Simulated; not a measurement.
**One shape, several levels: CH5GaO2 (SMILES [CH3][Ga]([OH])[OH])**

We compute a comparison of 6 runs (HF/3-21G, HF/cc-pVDZ, B2PLYP/cc-pVDZ, CAM-B3LYP/cc-pVDZ, PBE/cc-pVDZ, SVWN5/cc-pVDZ) of CH5GaO2. 

The results are computed with an electronic-structure code.

80 further runs of the same task are left out: 3 that didn't finish, 77 set aside as unsound or not needed. Runs told in other sessions of the task aren't counted.

### 1 The system as given

The species is CH5GaO2 (9 atoms), meant as a singlet with charge 0. SMILES: `[CH3][Ga]([OH])[OH]`. One bond was lengthened or shortened from a relaxed shape.

Bond lengths: C1–Ga2 1.941 Å, Ga2–O3 1.791 Å, Ga2–O4 1.791 Å, C1–H5 1.253 Å, C1–H6 1.091 Å, C1–H7 1.091 Å, O3–H8 0.959 Å, O4–H9 0.959 Å. Some angles: C1–Ga2–O3 121.3°, C1–Ga2–O4 121.2°, O3–Ga2–O4 117.5°, Ga2–C1–H5 110.5°, Ga2–C1–H6 109.9°, Ga2–C1–H7 110.2°, Ga2–O3–H8 115.4°, Ga2–O4–H9 115.3°, H5–C1–H6 108.9°, H5–C1–H7 109.4°.

### 2 A single-point energy at HF/3-21G (run 1)

The input, in.yaml:

```yaml
crystal:
  periodic: [false, false, false]
  atoms:
    - {symbol: C, position_ang: [0.121452, 0.848032, -1.263735]}
    - {symbol: Ga, position_ang: [-0.040348, -0.072968, 0.436765]}
    - {symbol: O, position_ang: [0.219852, -1.840068, 0.565065]}
    - {symbol: O, position_ang: [-0.453748, 0.814232, 1.936665]}
    - {symbol: H, position_ang: [0.259800, 0.024500, -2.197900]}
    - {symbol: H, position_ang: [0.987252, 1.512332, -1.246235]}
    - {symbol: H, position_ang: [-0.764648, 1.457332, -1.446935]}
    - {symbol: H, position_ang: [0.123152, -2.207068, 1.445465]}
    - {symbol: H, position_ang: [-0.508748, 0.277032, 2.728865]}
basis:
  gaussian:
    orbitals: 3-21G-spherical.json
accuracy: high
hamiltonian:
  xc: hf
output: {orbitals: {seedname: orbitals}}
```

The basis set 3-21G is read from a file made from the Basis Set Exchange's data (not shown).

Started as:

```sh
$ dft run in.yaml --threads 1 --pin off --max-ram 3480MiB --events-out events.jsonl --progress --plain --runs-dir runs
```

The log of the run:

```text
Warning: RAYON_NUM_THREADS=1 ignored (pool sized by the plan → 1); use --threads N
Functional definition: HF
  name "HF"
  exchange = exact_x
  correlation = 0
1188 factors; integrals over basis functions are off by at most 6.5e-9 eV
mean field evaluation 1: about -57231.2154 eV, gradient 4.9e1 eV
mean field evaluation 2: about -57231.4112 eV, gradient 4.9e1 eV
mean field evaluation 4: about -57235.8378 eV, gradient 2.1e0 eV
mean field evaluation 8: about -57235.8813 eV, gradient 1.8e-1 eV
mean field evaluation 16: about -57235.8815 eV, gradient 3.5e-8 eV
mean field -57235.88154105 eV, -2103.3798507596 hartree, gradient 3.5e-8 eV, S^2 0.000000; 0 other end points of the search recorded, 0 dependent functions left out
reference -57235.88154105 eV, -2103.3798507596 hartree; 29, 29 occupied and 30, 30 virtual orbitals, 1188 factors
Total energy: -57235.88154105 eV, -2103.3798507596 hartree
```

It took 0.91 s on 1 thread of Arm Neoverse V2, shared host; peak memory 0.13 GiB.

### 3 The energy at HF/cc-pVDZ (run 2)

The input, run.yaml:

```yaml
crystal:
  periodic: [false, false, false]
  atoms:
    - {symbol: C, position_ang: [0.121452, 0.848032, -1.263735]}
    - {symbol: Ga, position_ang: [-0.040348, -0.072968, 0.436765]}
    - {symbol: O, position_ang: [0.219852, -1.840068, 0.565065]}
    - {symbol: O, position_ang: [-0.453748, 0.814232, 1.936665]}
    - {symbol: H, position_ang: [0.259800, 0.024500, -2.197900]}
    - {symbol: H, position_ang: [0.987252, 1.512332, -1.246235]}
    - {symbol: H, position_ang: [-0.764648, 1.457332, -1.446935]}
    - {symbol: H, position_ang: [0.123152, -2.207068, 1.445465]}
    - {symbol: H, position_ang: [-0.508748, 0.277032, 2.728865]}
basis:
  gaussian: {orbitals: cc-pVDZ}
magnetization: {spin_polarized: false}
hamiltonian: {xc: hf}
accuracy: high
output: {orbitals: {seedname: orbitals}}
```

Started as:

```sh
$ dft run run.yaml --threads 1 --pin off --max-ram 3480MiB --events-out events.jsonl --progress --plain --runs-dir runs
```

The log of the run:

```text
Warning: RAYON_NUM_THREADS=1 ignored (pool sized by the plan → 1); use --threads N
[... 4 set-up lines as earlier in the session ...]
2148 factors; integrals over basis functions are off by at most 4.6e-9 eV
mean field evaluation 1: about -57513.9930 eV, gradient 5.0e1 eV
mean field evaluation 2: about -57514.0576 eV, gradient 5.0e1 eV
mean field evaluation 4: about -57518.8586 eV, gradient 2.8e0 eV
mean field evaluation 8: about -57518.9001 eV, gradient 2.0e-1 eV
mean field -57518.90034275 eV, -2113.7805998851 hartree, gradient 3.4e-8 eV, S^2 0.000000; 0 other end points of the search recorded, 0 dependent functions left out
reference -57518.90034275 eV, -2113.7805998851 hartree; 29, 29 occupied and 65, 65 virtual orbitals, 2148 factors
Total energy: -57518.90034275 eV, -2113.7805998851 hartree
```

It took 4.5 s on 1 thread of Arm Neoverse V2, shared host; peak memory 0.3 GiB.

Runs 3 to 5 aren't shown in full; the table further down has their settings and results.

### 4 A single-point energy at SVWN5/cc-pVDZ (run 6)

The input, input.yaml:

```yaml
crystal:
  periodic: [false, false, false]
  atoms:
    - {symbol: C, position_ang: [0.121452, 0.848032, -1.263735]}
    - {symbol: Ga, position_ang: [-0.040348, -0.072968, 0.436765]}
    - {symbol: O, position_ang: [0.219852, -1.840068, 0.565065]}
    - {symbol: O, position_ang: [-0.453748, 0.814232, 1.936665]}
    - {symbol: H, position_ang: [0.259800, 0.024500, -2.197900]}
    - {symbol: H, position_ang: [0.987252, 1.512332, -1.246235]}
    - {symbol: H, position_ang: [-0.764648, 1.457332, -1.446935]}
    - {symbol: H, position_ang: [0.123152, -2.207068, 1.445465]}
    - {symbol: H, position_ang: [-0.508748, 0.277032, 2.728865]}
basis:
  gaussian:
    orbitals: cc-pVDZ
output: {orbitals: {seedname: orbitals}}
hamiltonian:
  xc: {name: SVWN5}
accuracy: high
```

Started as:

```sh
$ dft run input.yaml --threads 1 --pin off --max-ram 3480MiB --events-out events.jsonl --progress --plain --runs-dir runs
```

The log of the run:

```text
Warning: RAYON_NUM_THREADS=1 ignored (pool sized by the plan → 1); use --threads N
Functional definition: SVWN5
  name "SVWN5"
  exchange = slater_x
  correlation = vwn5_c
2148 factors; integrals over basis functions are off by at most 4.6e-9 eV
mean field evaluation 1: about -57451.3857 eV, gradient 9.5e1 eV
mean field evaluation 2: about -57392.6295 eV, gradient 1.8e2 eV
mean field evaluation 4: about -57468.5978 eV, gradient 1.6e1 eV
mean field evaluation 8: about -57469.2235 eV, gradient 5.6e-1 eV
mean field evaluation 16: about -57469.2242 eV, gradient 9.2e-6 eV
mean field -57469.22419877 eV, -2111.9550352655 hartree, gradient 1.0e-8 eV, S^2 0.000000; 0 other end points of the search recorded, 0 dependent functions left out
reference -57469.22420271 eV, -2111.9550354102 hartree; 29, 29 occupied and 65, 65 virtual orbitals, 2148 factors
Total energy: -57469.22420271 eV, -2111.9550354102 hartree
```

It took 6.3 s on 1 thread of Arm Neoverse V2, shared host; peak memory 0.25 GiB.

### 5 The series

```tsv
run	level	frozen core orbitals	energy (Eh)	HOMO energy (eV)	LUMO energy (eV)	HOMO–LUMO gap (eV)	wall time
1	HF/3-21G	–	-2103.379851	-11.73	2.98	14.71	0.91 s
2	HF/cc-pVDZ	–	-2113.780600	-11.96	2.98	14.93	4.5 s
3	B2PLYP/cc-pVDZ	12	-2115.856290	-9.83	1.22	11.06	16 s
4	CAM-B3LYP/cc-pVDZ	–	-2116.482719	-9.64	1.04	10.69	12 s
5	PBE/cc-pVDZ	–	-2115.928141	-6.43	-0.81	5.62	8.7 s
6	SVWN5/cc-pVDZ	–	-2111.955035	-6.60	-1.00	5.60	6.3 s
```

### 6 Results

| quantity | value |
| --- | --- |
| run 6: total energy | -2111.95504 Eh |
| run 6: HOMO energy | -6.60 eV |
| run 6: LUMO energy | -1.00 eV |
| run 6: HOMO–LUMO gap | 5.60 eV |

The HOMO–LUMO gap runs from 5.60 eV (SVWN5/cc-pVDZ) to 14.93 eV (HF/cc-pVDZ). Exact exchange widens orbital gaps. Totals of different functionals can't be ranked against each other. All runs together took 48 s, the longest 16 s.
